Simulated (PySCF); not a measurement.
# ScSi: changing the method

What do other methods print for ScSi?

Method: each script names its method and basis; program: PySCF 2.14.0.

2 further runs of the same task are left out: 2 that didn't finish.

## Step 1: The starting structure

ScSi: 2 atoms, charge 0, spin multiplicity 2.

Bond lengths: Sc1–Si2 2.557 Å.

## Step 2: The base run

input.py

```python
from pyscf import gto, scf

mol = gto.M(
    atom='Sc 0 0 0; Si 0 0 2.557',
    basis='def2-svpd',
    charge=0,
    spin=1,
    verbose=3,
)
mf = scf.UHF(mol)
mf.kernel()
mf.analyze()
print('orbital energies (hartree):', [e[max(0, n-3):n+3].round(4) for e, n in zip(mf.mo_energy, mol.nelec)])
```

Run with:

```
OMP_NUM_THREADS=1 python input.py
```

Log:

```text
converged SCF energy = -1048.33621450421  <S^2> = 0.78337536  2S+1 = 2.0331014
**** MO energy ****
                             alpha | beta                alpha | beta
MO #1   energy= -165.99717730213   | -165.996864317411  occ= 1 | 1
MO #2   energy= -68.7421421918289  | -68.7391817915327  occ= 1 | 1
MO #3   energy= -19.1855149997263  | -19.1845706710497  occ= 1 | 1
MO #4   energy= -15.78151030905    | -15.7804753036387  occ= 1 | 1
MO #5   energy= -15.7768697863872  | -15.7761272849289  occ= 1 | 1
MO #6   energy= -15.7753576382965  | -15.7745783668631  occ= 1 | 1
MO #7   energy= -6.10881871305518  | -6.10526276198747  occ= 1 | 1
MO #8   energy= -4.22063186108625  | -4.21197959459263  occ= 1 | 1
MO #9   energy= -4.21212713808359  | -4.21087242083709  occ= 1 | 1
MO #10  energy= -4.21161026589995  | -4.20266025994741  occ= 1 | 1
MO #11  energy= -2.64356152659316  | -2.63965747156917  occ= 1 | 1
MO #12  energy= -1.65255410848562  | -1.64941143431957  occ= 1 | 1
MO #13  energy= -1.64555482615733  | -1.64118063515484  occ= 1 | 1
MO #14  energy= -1.64547064600359  | -1.63952918987433  occ= 1 | 1
MO #15  energy= -0.557125313987963 | -0.497930218192783 occ= 1 | 1
MO #16  energy= -0.263755650601501 | -0.229424559979714 occ= 1 | 1
MO #17  energy= -0.233900830815449 | -0.220721091273269 occ= 1 | 1
MO #18  energy= -0.232286144089198 | -0.0184895760418919 occ= 1 | 0
MO #19  energy= -0.0179024271313539 | 0.0188731613436059 occ= 0 | 0
MO #20  energy= 0.0222219142997533 | 0.0268518731597327 occ= 0 | 0
MO #21  energy= 0.0293294069017453 | 0.0493276213809357 occ= 0 | 0
MO #22  energy= 0.0462576431839639 | 0.0730936250542193 occ= 0 | 0
MO #23  energy= 0.0845999491219469 | 0.0892409716635396 occ= 0 | 0
MO #24  energy= 0.0913454744778233 | 0.0980742031417103 occ= 0 | 0
MO #25  energy= 0.103246616007926  | 0.110363829452658  occ= 0 | 0
MO #26  energy= 0.103873651819213  | 0.111083167295575  occ= 0 | 0
MO #27  energy= 0.105835967531145  | 0.135782762189681  occ= 0 | 0
MO #28  energy= 0.138310302616713  | 0.149815365576707  occ= 0 | 0
MO #29  energy= 0.162629765448512  | 0.168225931108302  occ= 0 | 0
MO #30  energy= 0.166104341668049  | 0.178062865422571  occ= 0 | 0
MO #31  energy= 0.176362511572185  | 0.18142286507676   occ= 0 | 0
MO #32  energy= 0.222356268315896  | 0.244164549040528  occ= 0 | 0
MO #33  energy= 0.225078686559441  | 0.246510868413529  occ= 0 | 0
MO #34  energy= 0.24595052660792   | 0.252867078152845  occ= 0 | 0
MO #35  energy= 0.291256171305824  | 0.297276375566881  occ= 0 | 0
MO #36  energy= 0.294389183282757  | 0.312935957990944  occ= 0 | 0
MO #37  energy= 0.367720928186602  | 0.374538005371204  occ= 0 | 0
MO #38  energy= 0.601745373852507  | 0.612854828567349  occ= 0 | 0
MO #39  energy= 0.617107757602279  | 0.621411034855061  occ= 0 | 0
MO #40  energy= 0.617181514558501  | 0.62150130578292   occ= 0 | 0
MO #41  energy= 0.618137106788084  | 0.640416756783405  occ= 0 | 0
MO #42  energy= 0.636696084054121  | 0.66047544397066   occ= 0 | 0
MO #43  energy= 0.69872995124985   | 0.71564237282284   occ= 0 | 0
MO #44  energy= 0.712048387922931  | 0.730932608193116  occ= 0 | 0
MO #45  energy= 0.72527379338775   | 0.733787640396858  occ= 0 | 0
MO #46  energy= 0.780151813618633  | 0.784409518990945  occ= 0 | 0
MO #47  energy= 0.784518873624262  | 0.798632255977233  occ= 0 | 0
MO #48  energy= 0.799841966963669  | 0.81090355534453   occ= 0 | 0
MO #49  energy= 0.799960842301444  | 0.837192572086247  occ= 0 | 0
MO #50  energy= 0.802168420636993  | 0.838091573053953  occ= 0 | 0
MO #51  energy= 1.00537729081223   | 1.00976912635704   occ= 0 | 0
MO #52  energy= 1.0917718599245    | 1.09601072530751   occ= 0 | 0
MO #53  energy= 1.09177704315205   | 1.09601382482344   occ= 0 | 0
MO #54  energy= 1.10331512086285   | 1.11190202704223   occ= 0 | 0
MO #55  energy= 1.10344614437401   | 1.11200557629355   occ= 0 | 0
MO #56  energy= 1.22170116428109   | 1.23443989884832   occ= 0 | 0
MO #57  energy= 1.23408482919598   | 1.23490946134919   occ= 0 | 0
MO #58  energy= 1.49098091094518   | 1.49278333361962   occ= 0 | 0

To work with the spin densities directly, `use mulliken_meta_spin()` only printing them here.

 ** Mulliken spin pop alpha/beta on meta-lowdin orthogonal AOs **
 ** Mulliken Spin Density (per atom)  **
spin density of  0 Sc =      0.18350
spin density of  1 Si =      0.81650
 ** Mulliken pop alpha/beta on meta-lowdin orthogonal AOs **
 ** Mulliken atomic charges   ( Nelec_alpha | Nelec_beta ) **
charge of  0Sc =      0.54004  (    10.32173     10.13823 )
charge of  1Si =     -0.54004  (     7.67827      6.86177 )
Dipole moment(X, Y, Z, Debye):  0.00000, -0.00000, -4.64623
orbital energies (hartree): [array([-0.2638, -0.2339, -0.2323, -0.0179,  0.0222,  0.0293]), array([-0.4979, -0.2294, -0.2207, -0.0185,  0.0189,  0.0269])]
```

Run time: 2.9 s. Hardware: 1 thread of Arm Neoverse N1, shared host; peak memory 0.13 GiB.

In short: E(SCF) = -1048.336215 Eh, ⟨S²⟩ = 0.783, μ = 4.65 D.

The bond length is a typed value, not an optimised one. No search for the lowest state was made; open d or f shells can end in a higher solution.

## Step 3: CCSD

Variant 1 changes step after the SCF: analyze → ccsd; frozen orbitals: none → 10.

input.py

```python
from pyscf import gto, scf, cc

mol = gto.M(
    atom='Sc 0 0 0; Si 0 0 2.557',
    basis='def2-svpd',
    charge=0,
    spin=1,
    verbose=3,
)
mf = scf.UHF(mol)
mf.kernel()
mycc = cc.CCSD(mf, frozen=10)
mycc.kernel()
mf.dip_moment()
print('orbital energies (hartree):', [e[max(0, n-3):n+3].round(4) for e, n in zip(mf.mo_energy, mol.nelec)])
```

Run with:

```
OMP_NUM_THREADS=1 python input.py
```

Log:

```text
converged SCF energy = -1048.33621450421  <S^2> = 0.78337536  2S+1 = 2.0331014
E(UCCSD) = -1048.67274006552  E_corr = -0.336525561312629
Dipole moment(X, Y, Z, Debye):  0.00000, -0.00000, -4.64623
orbital energies (hartree): [array([-0.2638, -0.2339, -0.2323, -0.0179,  0.0222,  0.0293]), array([-0.4979, -0.2294, -0.2207, -0.0185,  0.0189,  0.0269])]
```

Wall time 22 s (1 thread of Arm Neoverse N1, shared host); peak memory 0.32 GiB.

This run: E(SCF) = -1048.336215 Eh (no change), E(CCSD) − E(SCF) = -0.33653 Eh, ⟨S²⟩ = 0.783, μ = 4.65 D (of the SCF density).

## Step 4: SCF alone

Variant 2 changes step after the SCF: analyze → none.

input.py, as its differences from that of step 2:

```diff
@@ -11,3 +11,3 @@
 mf.kernel()
-mf.analyze()
+mf.dip_moment()
 print('orbital energies (hartree):', [e[max(0, n-3):n+3].round(4) for e, n in zip(mf.mo_energy, mol.nelec)])
```

Run with:

```
OMP_NUM_THREADS=1 python input.py
```

Log:

```text
converged SCF energy = -1048.33621450421  <S^2> = 0.78337536  2S+1 = 2.0331014
Dipole moment(X, Y, Z, Debye):  0.00000, -0.00000, -4.64623
orbital energies (hartree): [array([-0.2638, -0.2339, -0.2323, -0.0179,  0.0222,  0.0293]), array([-0.4979, -0.2294, -0.2207, -0.0185,  0.0189,  0.0269])]
```

Wall time 2.4 s (1 thread of Arm Neoverse N1, shared host).

Outcome: E(SCF) = -1048.336215 Eh (no change), ⟨S²⟩ = 0.783, μ = 4.65 D.

## Step 5: CISD

Variant 3 changes step after the SCF: analyze → cisd.

input.py

```python
from pyscf import gto, scf, ci

mol = gto.M(
    atom='Sc 0 0 0; Si 0 0 2.557',
    basis='def2-svpd',
    charge=0,
    spin=1,
    verbose=3,
)
mf = scf.UHF(mol)
mf.kernel()
ci.CISD(mf).kernel()
mf.dip_moment()
print('orbital energies (hartree):', [e[max(0, n-3):n+3].round(4) for e, n in zip(mf.mo_energy, mol.nelec)])
```

Run with:

```
OMP_NUM_THREADS=1 python input.py
```

Log:

```text
converged SCF energy = -1048.33621450421  <S^2> = 0.78337536  2S+1 = 2.0331014
E(UCISD) = -1048.634832420978  E_corr = -0.2986179167710906
Dipole moment(X, Y, Z, Debye):  0.00000, -0.00000, -4.64623
orbital energies (hartree): [array([-0.2638, -0.2339, -0.2323, -0.0179,  0.0222,  0.0293]), array([-0.4979, -0.2294, -0.2207, -0.0185,  0.0189,  0.0269])]
```

It took 35 s on 1 thread of Arm Neoverse N1, shared host; peak memory 0.52 GiB.

This run: E(SCF) = -1048.336215 Eh (no change), E(CISD) − E(SCF) = -0.29862 Eh, ⟨S²⟩ = 0.783, μ = 4.65 D (of the SCF density).

## Step 6: CCSD(T)

Variant 4 changes step after the SCF: analyze → ccsd(t); frozen orbitals: none → 10.

input.py

```python
from pyscf import gto, scf, cc

mol = gto.M(
    atom='Sc 0 0 0; Si 0 0 2.557',
    basis='def2-svpd',
    charge=0,
    spin=1,
    verbose=3,
)
mf = scf.UHF(mol)
mf.kernel()
mycc = cc.CCSD(mf, frozen=10)
mycc.kernel()
mycc.ccsd_t()
mf.dip_moment()
print('orbital energies (hartree):', [e[max(0, n-3):n+3].round(4) for e, n in zip(mf.mo_energy, mol.nelec)])
```

Run with:

```
OMP_NUM_THREADS=1 python input.py
```

Log:

```text
converged SCF energy = -1048.33621450421  <S^2> = 0.78337536  2S+1 = 2.0331014
E(UCCSD) = -1048.67274006552  E_corr = -0.336525561312629
UCCSD(T) correction = -0.0248172180120151
Dipole moment(X, Y, Z, Debye):  0.00000, -0.00000, -4.64623
orbital energies (hartree): [array([-0.2638, -0.2339, -0.2323, -0.0179,  0.0222,  0.0293]), array([-0.4979, -0.2294, -0.2207, -0.0185,  0.0189,  0.0269])]
```

Run time: 29 s. Hardware: 1 thread of Arm Neoverse N1, shared host.

Result: E(SCF) = -1048.336215 Eh (no change), E(CCSD) − E(SCF) = -0.33653 Eh, (T) = -0.02482 Eh, ⟨S²⟩ = 0.783, μ = 4.65 D (of the SCF density).

## Step 7: CASSCF (ROHF)

Variant 5 changes step after the SCF: analyze → casscf; SCF type: UHF → ROHF; active space: none → 5 electrons in 4 orbitals.

input.py

```python
from pyscf import gto, scf, mcscf

mol = gto.M(
    atom='Sc 0 0 0; Si 0 0 2.557',
    basis='def2-svpd',
    charge=0,
    spin=1,
    verbose=3,
)
mf = scf.ROHF(mol)
mf.kernel()
mc = mcscf.CASSCF(mf, 4, 5)
mc.kernel()
mc.analyze()
mf.dip_moment()
print('orbital energies (hartree):', mf.mo_energy[..., max(0, mol.nelec[1]-3):mol.nelec[0]+3].round(4))
```

Run with:

```
OMP_NUM_THREADS=1 python input.py
```

Log:

```text
converged SCF energy = -1048.33302280832
CASSCF energy = -1048.36871185836
CASCI E = -1048.36871185836  E(CI) = -3.64325461622343  S^2 = 0.7500000
Dipole moment(X, Y, Z, Debye): -0.00000, -0.00000, -4.65021
orbital energies (hartree): [-0.5259 -0.2311 -0.2266 -0.0988 -0.0185  0.0244  0.0351]
```

Wall time 4.9 s (1 thread of Arm Neoverse N1, shared host).

This run: E(SCF) = -1048.333023 Eh (+0.0869 eV from the base), E(CAS) − E(SCF) = -0.03569 Eh, μ = 4.65 D (of the SCF density).

## Step 8: All runs together

| run | E(SCF) (hartree) | from base (eV) | gap, α spin (eV) | SCF dipole (D) | after the SCF |
| --- | --- | --- | --- | --- | --- |
| base | -1048.336215 | 0 | 5.83 | 4.65 | n/a |
| CCSD | -1048.336215 | 0.0000 | 5.83 | 4.65 | CCSD correlation -9.157 eV, core frozen |
| SCF alone | -1048.336215 | 0.0000 | 5.83 | 4.65 | n/a |
| CISD | -1048.336215 | 0.0000 | 5.83 | 4.65 | CISD correlation -8.126 eV |
| CCSD(T) | -1048.336215 | 0.0000 | 5.83 | 4.65 | CCSD(T) correlation -9.833 eV, core frozen |
| CASSCF (ROHF) | -1048.333023 | +0.0869 | n/a | 4.65 | CASSCF correlation -0.971 eV |

Wall time on 1 thread of Arm Neoverse N1, shared host, start-up included: base 2.9 s; CCSD 22 s; SCF alone 2.4 s; CISD 35 s; CCSD(T) 29 s; CASSCF (ROHF) 4.9 s.

What this shows: On the same reference and core, CCSD(T) gains 9.83 eV in 29 s; CCSD reaches 93 % of that in 22 s. The dearest run is “CISD”, at 35 s against 2.9 s.
